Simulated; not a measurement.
**SiCNClF2 (SMILES N#C[Si](F)(F)Cl) at revPBE/cc-pVDZ**

What is the energy change on altering one bond length of SiCNClF2 at revPBE/cc-pVDZ? 

Program for the calculation: unnamed code.

134 further runs of the same task are left out: 4 that didn't finish, 130 set aside as unsound or not needed. Runs told in other sessions of the task aren't counted.

## Step 1: The molecule

SiCNClF2: 6 atoms, total charge 0, spin state singlet. SMILES: `N#C[Si](F)(F)Cl`. The shape is that of a PBE0-D4/def2-TZVP optimisation.

Bond lengths: N1–C2 1.150 Å, C2–Si3 1.827 Å, Si3–F4 1.567 Å, Si3–F5 1.567 Å, Si3–Cl6 1.998 Å. Angles: N1–C2–Si3 179.1°, C2–Si3–F4 108.2°, C2–Si3–F5 108.2°, C2–Si3–Cl6 110.3°, F4–Si3–F5 108.8°, F4–Si3–Cl6 110.6°, F5–Si3–Cl6 110.6°.

## Step 2: The energy at revPBE/cc-pVDZ

File molecule.yaml:

```yaml
crystal:
  periodic: [false, false, false]
  atoms:
    - {symbol: N, position_ang: [1.925400, -1.092200, 1.077400]}
    - {symbol: C, position_ang: [1.030100, -0.609300, 0.540000]}
    - {symbol: Si, position_ang: [-0.394400, 0.176700, -0.290300]}
    - {symbol: F, position_ang: [-1.487900, -0.920300, -0.527700]}
    - {symbol: F, position_ang: [0.087600, 0.719200, -1.679000]}
    - {symbol: Cl, position_ang: [-1.118900, 1.661900, 0.833400]}
basis:
  gaussian: {orbitals: cc-pVDZ}
output: {orbitals: {seedname: orbitals}}
hamiltonian: {xc: {name: revPBE}}
accuracy: high
```

Run with:

```
dft run molecule.yaml --threads 1 --pin off --max-ram 3480MiB --events-out events.jsonl --progress --plain --runs-dir runs
```

What it wrote:

```text
Warning: RAYON_NUM_THREADS=1 ignored (pool sized by the plan → 1); use --threads N
Functional definition: revPBE
  name "revPBE"
  parameter kappa = 1.245
  parameter beta = 0.06672455060314922
  exchange = pbe_x(kappa = kappa, mu = beta*pi^2/3)
  correlation = pbe_c(beta = beta)
1986 factors; integrals over basis functions are off by at most 3.1e-9 eV
mean field evaluation 1: about -28352.7239 eV, gradient 5.4e1 eV
mean field evaluation 2: about -28333.1123 eV, gradient 1.1e2 eV
mean field evaluation 4: about -28358.3224 eV, gradient 6.6e0 eV
mean field evaluation 8: about -28358.3962 eV, gradient 7.0e-1 eV
mean field evaluation 16: about -28358.3974 eV, gradient 8.2e-5 eV
mean field -28358.39743278 eV, -1042.1518836427 hartree, gradient 1.1e-8 eV, S^2 0.000000; 0 other end points of the search recorded, 0 dependent functions left out
reference -28358.39743636 eV, -1042.1518837740 hartree; 31, 31 occupied and 61, 61 virtual orbitals, 1986 factors
Total energy: -28358.39743636 eV, -1042.1518837740 hartree
```

It took 7.8 s on 1 thread of Arm Neoverse V1, shared host; peak memory 0.23 GiB.

## Step 3: The distorted shape at the same level

File job.yaml:

```yaml
crystal:
  periodic: [false, false, false]
  atoms:
    - {symbol: N, position_ang: [1.539796, -1.526205, 2.188372]}
    - {symbol: C, position_ang: [0.644496, -1.043305, 1.650972]}
    - {symbol: Si, position_ang: [-0.780004, -0.257305, 0.820672]}
    - {symbol: F, position_ang: [-1.873504, -1.354305, 0.583272]}
    - {symbol: F, position_ang: [0.087600, 0.719200, -1.679000]}
    - {symbol: Cl, position_ang: [-1.504504, 1.227895, 1.944372]}
basis:
  gaussian:
    orbitals: cc-pVDZ
total_charge: 0
hamiltonian:
  xc: {name: revPBE}
accuracy: high
output:
  orbitals: {seedname: orbitals}
```

Run with:

```
dft run job.yaml --threads 1 --pin off --max-ram 3480MiB --events-out events.jsonl --progress --plain --runs-dir runs
```

What it wrote:

```text
Warning: RAYON_NUM_THREADS=1 ignored (pool sized by the plan → 1); use --threads N
[... 6 set-up lines as earlier in the session ...]
1936 factors; integrals over basis functions are off by at most 3.1e-9 eV
mean field evaluation 1: about -28343.2706 eV, gradient 6.7e1 eV
mean field evaluation 2: about -28005.4449 eV, gradient 2.0e2 eV
mean field evaluation 4: about -28348.9491 eV, gradient 4.0e1 eV
mean field evaluation 8: about -28348.9436 eV, gradient 4.0e1 eV
mean field evaluation 16: about -28353.9507 eV, gradient 2.2e-6 eV
mean field -28353.95071982 eV, -1041.9884699551 hartree, gradient 3.7e-8 eV, S^2 0.000000; 0 other end points of the search recorded, 0 dependent functions left out
reference -28353.95072337 eV, -1041.9884700858 hartree; 31, 31 occupied and 61, 61 virtual orbitals, 1936 factors
Total energy: -28353.95072337 eV, -1041.9884700858 hartree
```

Run time: 8.1 s. Hardware: 1 thread of Arm Neoverse V1, shared host; peak memory 0.23 GiB.

## Step 4: What came out

At revPBE/cc-pVDZ:

| quantity | value |
| --- | --- |
| first shape: total energy | -1042.15188 Eh |
| first shape: HOMO energy | -8.81 eV |
| first shape: LUMO energy | -2.02 eV |
| first shape: HOMO–LUMO gap | 6.79 eV |
| distorted shape: total energy | -1041.98847 Eh |
| distorted shape: HOMO energy | -6.37 eV |
| distorted shape: LUMO energy | -5.42 eV |
| distorted shape: HOMO–LUMO gap | 0.95 eV |
| energy change with the Si3–F5 bond stretched from 1.567 to 2.820 Å | 4.447 eV |

What this shows: One bond (distorted shape) is far stretched, which a spin-restricted single reference describes badly; a broken-symmetry solution may lie lower. With the Si3–F5 bond stretched from 1.567 to 2.820 Å the energy rises by 4.45 eV (103 kcal/mol). The first shape isn't relaxed at this level, so the change isn't measured from a minimum. A restricted reference can't describe the breaking bond well at this length.
